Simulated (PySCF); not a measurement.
# C2H7AsBP: NMR shifts and electronic excitations at several levels of theory, part 2 of 2

PySCF 2.14.0. Atoms count from 0. Earlier steps stand in the parts before.

## (9) Nuclear shieldings: PBE0/pcSseg-0

What the job is given:

```
{"job": {"kind": "nmr", "xc": "PBE0", "basis": "pcSseg-0", "pop": true}, "charge": 0, "multiplicity": 1}
C     -0.910793     2.372666    -0.303971
C     -1.242991     1.344517     0.263692
B     -1.650448     0.061896     0.949052
P     -1.029634    -1.608117     0.339379
As     2.412758    -0.234948     0.027428
H     -0.622799     3.285951    -0.793652
H     -2.271031     0.092502     1.984509
H     -1.122223    -1.482588    -1.071929
H     -2.156044    -2.439120     0.578652
H      1.502181    -0.117999    -1.188783
H      3.603008     0.332009    -0.745570
H      2.798329    -1.667820    -0.322543
```

With the program's defaults for keys left out, this is: GIAO PBE0/pcSseg-0 NMR shielding, non-relativistic, gas phase.

Standard output:

```text
coarse grid: 46592 points
cycle   1  E = -2678.6457440500  dE = -1.210e+00  |g| = 2.661e-01  |ddm| = 3.345e+00
cycle   2  E = -2678.6359739405  dE =  9.770e-03  |g| = 3.298e-01  |ddm| = 7.840e-01
cycle   3  E = -2678.6618566335  dE = -2.588e-02  |g| = 1.432e-01  |ddm| = 4.375e-01
cycle   4  E = -2678.6671671898  dE = -5.311e-03  |g| = 2.602e-02  |ddm| = 1.445e-01
cycle   5  E = -2678.6673663535  dE = -1.992e-04  |g| = 2.613e-03  |ddm| = 3.719e-02
cycle   6  E = -2678.6673684469  dE = -2.093e-06  |g| = 1.268e-03  |ddm| = 6.418e-03
final grid: 96232 points
cycle   7  E = -2678.6673850972  dE =  1.055e-07  |g| = 1.402e-03  |ddm| = 4.509e-03
cycle   8  E = -2678.6673841915  dE =  9.057e-07  |g| = 2.279e-03  |ddm| = 4.724e-03
cycle   9  E = -2678.6673856640  dE = -1.473e-06  |g| = 6.371e-04  |ddm| = 2.627e-03
cycle  10  E = -2678.6673857688  dE = -1.048e-07  |g| = 3.340e-05  |ddm| = 6.464e-04
cycle  11  E = -2678.6673857693  dE = -4.311e-10  |g| = 4.369e-06  |ddm| = 6.102e-05
converged SCF energy = -2678.6673857693

GIAO shielding tensors (ppm)
atom      isotropic    diamagn.    paramagn.     s11        s22        s33       span
  0 C       41.533     273.694    -232.162      6.926     22.998     94.675     87.749
  1 C       92.802     275.635    -182.833    -11.686     -9.654    299.745    311.431
  2 B       27.829     193.559    -165.730    -76.578     19.082    140.983    217.561
  3 P      506.778     966.532    -459.754    355.818    544.300    620.217    264.398
  4 As    1969.138    2871.716    -902.578   1910.308   1985.177   2011.928    101.620
  5 H       27.272      29.376      -2.105     25.668     26.517     29.630      3.962
  6 H       24.635      27.390      -2.755     20.146     26.446     27.313      7.167
  7 H       29.341      30.883      -1.542     25.261     27.717     35.044      9.783
  8 H       29.439      30.107      -0.668     24.922     26.565     36.831     11.909
  9 H       29.960      31.983      -2.023     23.437     26.284     40.158     16.721
 10 H       29.953      30.313      -0.360     22.727     24.450     42.683     19.956
 11 H       29.929      29.954      -0.025     22.484     25.760     41.541     19.057
```

Run time: 7.2 s. Hardware: 1 thread of Arm Neoverse V1, shared host; peak memory 0.46 GiB.

Key values: δ C0 152.0, C1 100.7, B2 77.1, P3 -225.4, H6 8.20, H5 5.56 ppm.

## (10) Nuclear shieldings: PBE0/pcSseg-2

The job, as its differences from that of step 9:

```diff
@@ -1,2 +1,2 @@
-{"job": {"kind": "nmr", "xc": "PBE0", "basis": "pcSseg-0", "pop": true}, "charge": 0, "multiplicity": 1}
+{"job": {"kind": "nmr", "xc": "PBE0", "basis": "pcSseg-2", "pop": true}, "charge": 0, "multiplicity": 1}
 C     -0.910793     2.372666    -0.303971
```

Level: GIAO PBE0/pcSseg-2 NMR shielding, non-relativistic, gas phase.

Standard output:

```text
coarse grid: 46592 points
cycle   1  E = -2681.9108088312  dE = -7.733e-01  |g| = 9.153e-01  |ddm| = 2.525e+00
cycle   2  E = -2681.8924233272  dE =  1.839e-02  |g| = 8.068e-01  |ddm| = 6.506e-01
cycle   3  E = -2681.9425062361  dE = -5.008e-02  |g| = 2.635e-01  |ddm| = 4.573e-01
cycle   4  E = -2681.9556221245  dE = -1.312e-02  |g| = 1.277e-01  |ddm| = 2.444e-01
cycle   5  E = -2681.9594023775  dE = -3.780e-03  |g| = 1.151e-02  |ddm| = 9.074e-02
cycle   6  E = -2681.9594376844  dE = -3.531e-05  |g| = 3.144e-03  |ddm| = 1.582e-02
cycle   7  E = -2681.9594404741  dE = -2.790e-06  |g| = 6.365e-04  |ddm| = 4.459e-03
final grid: 96232 points
cycle   8  E = -2681.9594536687  dE =  5.045e-08  |g| = 8.259e-04  |ddm| = 3.009e-03
cycle   9  E = -2681.9594531961  dE =  4.726e-07  |g| = 1.569e-03  |ddm| = 2.028e-03
cycle  10  E = -2681.9594538349  dE = -6.388e-07  |g| = 2.969e-04  |ddm| = 1.255e-03
cycle  11  E = -2681.9594538568  dE = -2.188e-08  |g| = 2.319e-05  |ddm| = 2.644e-04
cycle  12  E = -2681.9594538569  dE = -1.364e-10  |g| = 5.422e-06  |ddm| = 3.212e-05
converged SCF energy = -2681.9594538569

GIAO shielding tensors (ppm)
atom      isotropic    diamagn.    paramagn.     s11        s22        s33       span
  0 C       35.874     264.705    -228.830      1.164     19.823     86.637     85.473
  1 C       85.656     267.628    -181.972    -22.298    -19.374    298.639    320.937
  2 B       21.554     195.821    -174.267    -85.889     15.310    135.240    221.129
  3 P      447.782     969.174    -521.393    318.916    469.187    555.242    236.326
  4 As    1891.565    2877.688    -986.123   1810.737   1917.774   1946.184    135.447
  5 H       25.549      32.654      -7.105     23.918     24.691     28.038      4.121
  6 H       23.553      26.793      -3.240     18.275     25.257     27.126      8.851
  7 H       27.650      31.510      -3.860     23.933     26.441     32.575      8.642
  8 H       27.513      28.450      -0.937     23.442     25.205     33.892     10.451
  9 H       28.826      32.678      -3.852     22.596     24.745     39.137     16.541
 10 H       28.778      29.209      -0.431     21.859     23.237     41.238     19.379
 11 H       28.838      29.451      -0.612     21.792     24.427     40.295     18.503
```

It took 83 s on 1 thread of Arm Neoverse V1, shared host; peak memory 1.4 GiB.

Key values: δ C0 148.3, C1 98.5, B2 77.5, P3 -151.2, H6 7.69, H5 5.70 ppm.

## (11) Excited states and response: HF/def2-SVPD

The job, as its differences from that of step 10:

```diff
@@ -1,2 +1,2 @@
-{"job": {"kind": "nmr", "xc": "PBE0", "basis": "pcSseg-2", "pop": true}, "charge": 0, "multiplicity": 1}
+{"job": {"kind": "uv", "xc": "HF", "basis": "def2-SVPD", "ip": true}, "charge": 0, "multiplicity": 1}
 C     -0.910793     2.372666    -0.303971
```

Method: TDDFT HF/def2-SVPD, vertical, gas phase, core orbitals frozen in the response.

Standard output:

```text
final grid: 96232 points
cycle   1  E = -2678.8219946403  dE = -5.968e-01  |g| = 3.692e-01  |ddm| = 5.391e+00
cycle   2  E = -2678.8843668935  dE = -6.237e-02  |g| = 1.199e-01  |ddm| = 1.246e+00
cycle   3  E = -2678.8902973290  dE = -5.930e-03  |g| = 6.147e-02  |ddm| = 5.870e-01
cycle   4  E = -2678.8915904733  dE = -1.293e-03  |g| = 1.916e-02  |ddm| = 2.000e-01
cycle   5  E = -2678.8917516193  dE = -1.611e-04  |g| = 5.233e-03  |ddm| = 4.631e-02
cycle   6  E = -2678.8917826815  dE = -3.106e-05  |g| = 2.333e-03  |ddm| = 1.798e-02
cycle   7  E = -2678.8917902412  dE = -7.560e-06  |g| = 1.041e-03  |ddm| = 8.133e-03
cycle   8  E = -2678.8917920748  dE = -1.834e-06  |g| = 5.372e-04  |ddm| = 3.633e-03
cycle   9  E = -2678.8917926156  dE = -5.408e-07  |g| = 2.303e-04  |ddm| = 2.122e-03
cycle  10  E = -2678.8917927215  dE = -1.060e-07  |g| = 7.881e-05  |ddm| = 1.250e-03
cycle  11  E = -2678.8917927313  dE = -9.776e-09  |g| = 2.503e-05  |ddm| = 4.361e-04
cycle  12  E = -2678.8917927321  dE = -8.176e-10  |g| = 7.991e-06  |ddm| = 1.270e-04
converged SCF energy = -2678.8917927321

Static polarisability (au): isotropic 97.192, principal 78.759 96.516 116.300

Singlet excitations
state   eV       nm        f      main configurations
  1   4.1273    300.4   0.00656   H-2->L 0.46, H->L 0.28
  2   5.3755    230.6   0.09432   H-2->L 0.28, H->L 0.26, H-3->L 0.10
  3   5.8768    211.0   0.03318   H-3->L 0.37, H->L 0.20
  4   6.4199    193.1   0.00203   H-3->L+9 0.16, H-3->L+7 0.13, H-3->L+4 0.09
  5   7.0858    175.0   0.07257   H->L+6 0.19, H->L+4 0.19, H->L+5 0.11
  6   7.1931    172.4   0.05105   H-6->L 0.36, H-1->L 0.11, H->L 0.09
  7   7.2869    170.1   0.04783   H->L+1 0.35, H->L+3 0.09, H-6->L 0.09
  8   7.3793    168.0   0.17302   H-1->L+4 0.18, H-1->L+3 0.17, H-1->L+6 0.09
  9   7.4159    167.2   0.07500   H-1->L+2 0.32, H-1->L+6 0.16
 10   7.7546    159.9   0.15977   H-1->L+1 0.19, H-1->L+4 0.17, H-1->L+5 0.10

Triplet excitations (Tamm-Dancoff, eV): 3.6108 3.8142 4.5382 4.9950
Vertical ionisation energy (delta-SCF) = 8.4095 eV
```

Run time: 44 s. Hardware: 1 thread of Arm Neoverse V1, shared host; peak memory 0.71 GiB.

The orbitals next to the gap, with their largest atomic shares:

| orbital | eV | atoms |
| --- | --- | --- |
| HOMO−3 | -11.65 | C1 39 %, C0 34 %, B2 10 % |
| HOMO−2 | -10.95 | C0 37 %, C1 35 %, P3 10 % |
| HOMO−1 | -10.18 | As4 60 %, H9 8 %, H11 8 % |
| HOMO | -9.69 | P3 49 %, As4 13 %, B2 11 % |
| LUMO | 1.16 | B2 35 %, C1 19 %, P3 16 % |
| LUMO+1 | 2.15 | B2 56 %, C0 12 %, H6 6 % |
| LUMO+2 | 2.74 | As4 32 %, C0 18 %, B2 13 % |

With each of the 10 states as a Gaussian band of 0.4 eV half-width at 1/e, the curve within the window shown has maxima at 300 nm (ε 270), 229 nm (ε 4,100), 168 nm (ε 18,000) L/(mol cm). Beyond the last state computed it falls off for lack of states. The curve at chosen wavelengths:

nm, ε (L/mol/cm) and a bar:
```
      154       4405 ########
      162      14285 #########################
      170      17325 ##############################
      178       8680 ###############
      186       2012 ###
      193        586 #
      201        933 ##
      209       1878 ###
      217       3000 #####
      225       3984 #######
      233       3951 #######
      241       2797 #####
      249       1453 ##
      256        668 #
      264        251 
      272        142 
      280        164 
      288        221 
      296        260 
      304        262 
      312        230 
      319        185 
      327        132 
      335         86 
      343         52 
      351         29
```

Ground-state properties from the same run:

| property | computed |
| --- | --- |
| dipole moment (D) | 1.26 |
| polarisability (Å³) | 14.40 |
| HOMO–LUMO gap (eV) | 10.85 |
| −ε(HOMO) (eV) | 9.69 |

## (12) Ultraviolet spectrum: LDA/def2-SVPD

The job, as its differences from that of step 11:

```diff
@@ -1,2 +1,2 @@
-{"job": {"kind": "uv", "xc": "HF", "basis": "def2-SVPD", "ip": true}, "charge": 0, "multiplicity": 1}
+{"job": {"kind": "uv", "xc": "LDA", "basis": "def2-SVPD", "ip": true}, "charge": 0, "multiplicity": 1}
 C     -0.910793     2.372666    -0.303971
```

With the program's defaults for keys left out, this is: TDDFT LDA/def2-SVPD, vertical, gas phase, core orbitals frozen in the response.

Standard output:

```text
coarse grid: 46592 points
cycle   1  E = -2676.2988220131  dE = -6.695e-01  |g| = 5.045e-01  |ddm| = 9.393e+00
cycle   2  E = -2676.1685448217  dE =  1.303e-01  |g| = 7.885e-01  |ddm| = 2.137e+00
cycle   3  E = -2676.3108114456  dE = -1.423e-01  |g| = 4.294e-01  |ddm| = 1.441e+00
cycle   4  E = -2676.3597808577  dE = -4.897e-02  |g| = 7.668e-02  |ddm| = 4.831e-01
cycle   5  E = -2676.3615299018  dE = -1.749e-03  |g| = 3.282e-02  |ddm| = 1.797e-01
cycle   6  E = -2676.3618742997  dE = -3.444e-04  |g| = 1.227e-02  |ddm| = 6.744e-02
cycle   7  E = -2676.3619310419  dE = -5.674e-05  |g| = 2.396e-03  |ddm| = 2.416e-02
cycle   8  E = -2676.3619331052  dE = -2.063e-06  |g| = 5.692e-04  |ddm| = 4.863e-03
final grid: 96232 points
cycle   9  E = -2676.3619200485  dE =  1.979e-07  |g| = 1.043e-03  |ddm| = 7.694e-03
cycle  10  E = -2676.3619182870  dE =  1.761e-06  |g| = 2.759e-03  |ddm| = 5.748e-03
cycle  11  E = -2676.3619202387  dE = -1.952e-06  |g| = 6.855e-04  |ddm| = 3.617e-03
cycle  12  E = -2676.3619203956  dE = -1.570e-07  |g| = 6.030e-05  |ddm| = 9.621e-04
cycle  13  E = -2676.3619203969  dE = -1.214e-09  |g| = 9.620e-06  |ddm| = 1.064e-04
cycle  14  E = -2676.3619203969  dE = -2.547e-11  |g| = 3.927e-06  |ddm| = 2.091e-05
converged SCF energy = -2676.3619203969

Static polarisability (au): isotropic 108.819, principal 84.030 108.768 133.660

Singlet excitations
state   eV       nm        f      main configurations
  1   3.2018    387.2   0.00236   H-1->L 0.58, H->L 0.40
  2   3.4607    358.3   0.01899   H->L 0.44, H-1->L 0.38, H-2->L 0.17
  3   4.2601    291.0   0.10125   H-2->L 0.78, H->L 0.13
  4   5.1807    239.3   0.02268   H-3->L 0.77
  5   5.4254    228.5   0.00114   H-4->L 0.87
  6   5.4499    227.5   0.00174   H-5->L 0.78, H-6->L 0.21
  7   5.6210    220.6   0.05264   H->L+1 0.74, H-1->L+1 0.16
  8   5.6781    218.4   0.00287   H-6->L 0.65, H-5->L 0.14, H-4->L 0.09
  9   5.7975    213.9   0.01834   H-1->L+1 0.65, H->L+1 0.12
 10   5.8882    210.6   0.02110   H->L+2 0.89

Triplet excitations (Tamm-Dancoff, eV): 2.7816 3.2249 3.5951 4.1300
Vertical ionisation energy (delta-SCF) = 9.2107 eV
Vertical electron affinity (delta-SCF) = 0.7810 eV
```

Run time: 96 s. Hardware: 1 thread of Arm Neoverse V1, shared host; peak memory 0.62 GiB.

This run: HOMO -6.42 eV, LUMO -3.41 eV; lowest singlet 3.20 eV.

## (13) Side by side: NMR shifts

Shifts (ppm) of some atoms, chosen among heavy atoms and hydrogens apart, with basis size and wall time:

| run | C0 | C1 | H6 | H11 | B2 | P3 | As4 | functions | time |
| --- | --- | --- | --- | --- | --- | --- | --- | --- | --- |
| PBE0/6-31G* | 131.5 | 83.9 | 7.71 | 2.62 | 70.4 | -120.2 | 25 | 106 | 12 s |
| PBE0/def2-SVP | 136.3 | 87.8 | 7.74 | 2.46 | 73.7 | -131.4 | 20 | 127 | 17 s |
| PBE0/def2-TZVP | 143.3 | 95.5 | 7.85 | 2.51 | 74.5 | -154.1 | 19 | 220 | 44 s |
| PBE0/cc-pVDZ | 136.2 | 88.8 | 7.80 | 2.39 | 73.8 | -125.8 | 19 | 122 | 17 s |
| PBE0/cc-pVTZ | 143.1 | 95.4 | 7.71 | 2.45 | 73.0 | -150.0 | 18 | 265 | 76 s |
| PBE0/aug-cc-pVDZ | 132.5 | 88.4 | 7.98 | 2.47 | 69.6 | -145.5 | 9 | 195 | 38 s |
| PBE0/pcSseg-0 | 152.0 | 100.7 | 8.20 | 2.90 | 77.1 | -225.4 | 19 | 79 | 7.2 s |
| PBE0/pcSseg-2 | 148.3 | 98.5 | 7.69 | 2.41 | 77.5 | -151.2 | 23 | 312 | 83 s |

## (14) Run by run: electronic excitations

Excitations and ground-state properties, with basis size and wall time:

| run | lowest singlet (eV) | brightest (eV) | f | gap (eV) | α (Å³) | μ (D) | functions | time |
| --- | --- | --- | --- | --- | --- | --- | --- | --- |
| HF/def2-SVPD | 4.13 | 7.38 | 0.173 | 10.85 | 14.40 | 1.26 | 178 | 44 s |
| LDA/def2-SVPD | 3.20 | 4.26 | 0.101 | 3.01 | 16.13 | 1.10 | 178 | 96 s |

## (15) Results

The summary covers parts 1 to 2.

```
                                 quantity                                         value
                              point group                                            C1
     rotational constants (main isotopes)                          2.45, 1.00, 0.74 GHz
     13C shifts against TMS (PBE0/6-31G*)                               131.5, 83.9 ppm
      1H shifts against TMS (PBE0/6-31G*)  7.71, 5.45, 3.54, 3.52, 2.62, 2.60, 2.59 ppm
11B shifts against BF3·OEt2 (PBE0/6-31G*)                                      70.4 ppm
   31P shifts against H3PO4 (PBE0/6-31G*)                                    -120.2 ppm
   75As shifts against AsH3 (PBE0/6-31G*)                                        25 ppm
            lowest singlet (HF/def2-SVPD)                   4.13 eV (300 nm), f = 0.007
 brightest single state of those computed                   state 8, 7.38 eV, f = 0.173
                           lowest triplet                                       3.61 eV
                 range of the shift of P3                          -225.4 to -120.2 ppm
              range of the lowest singlet                               3.20 to 4.13 eV
```

Single values in the summary come from the first run of each kind that ended normally (PBE0/6-31G*; HF/def2-SVPD), which need not be the best level. The optimisation took 11 steps and gained 0.284 eV; among the close pairs (by a distance rule), B2–As4 changed most, from 3.807 to 4.177 Å. The structure rearranged or came apart on optimisation; the results belong to the end geometry, not to the formula as drawn. Shifts at one fixed geometry are not the observed spectrum, which averages over the motion. At PBE0/6-31G*: The widest tensor belongs to C1: span 281 ppm, with a paramagnetic part of -141 ppm. The lowest singlet, at 4.13 eV, is HOMO−2→LUMO 0.46, HOMO→LUMO 0.28 and is weak; of the 10 states computed, the strongest absorption comes from state 8 at 7.38 eV (the last state computed is bright too, and its partners may lie past the list). The lowest triplet lies 0.52 eV below the lowest singlet (triplets in Tamm-Dancoff, singlets in full TDDFT). Across the 8 runs the shift of P3 moves most, between -225.4 (PBE0/pcSseg-0) and -120.2 ppm (PBE0/6-31G*). Most of that comes from the computed reference, not from the atom's own shielding. The lowest singlet runs from 3.20 eV (LDA/def2-SVPD) to 4.13 eV (HF/def2-SVPD), while the orbital gap spans 3.01 to 10.85 eV: the excitation energy moves far less from run to run than the orbital gap does. The lowest state need not be the same one in every run. The runs solved for a few states only, so the brightest column depends on that window. Spin-orbit coupling is left out, which matters for shieldings and couplings at and beside the heavy atoms.
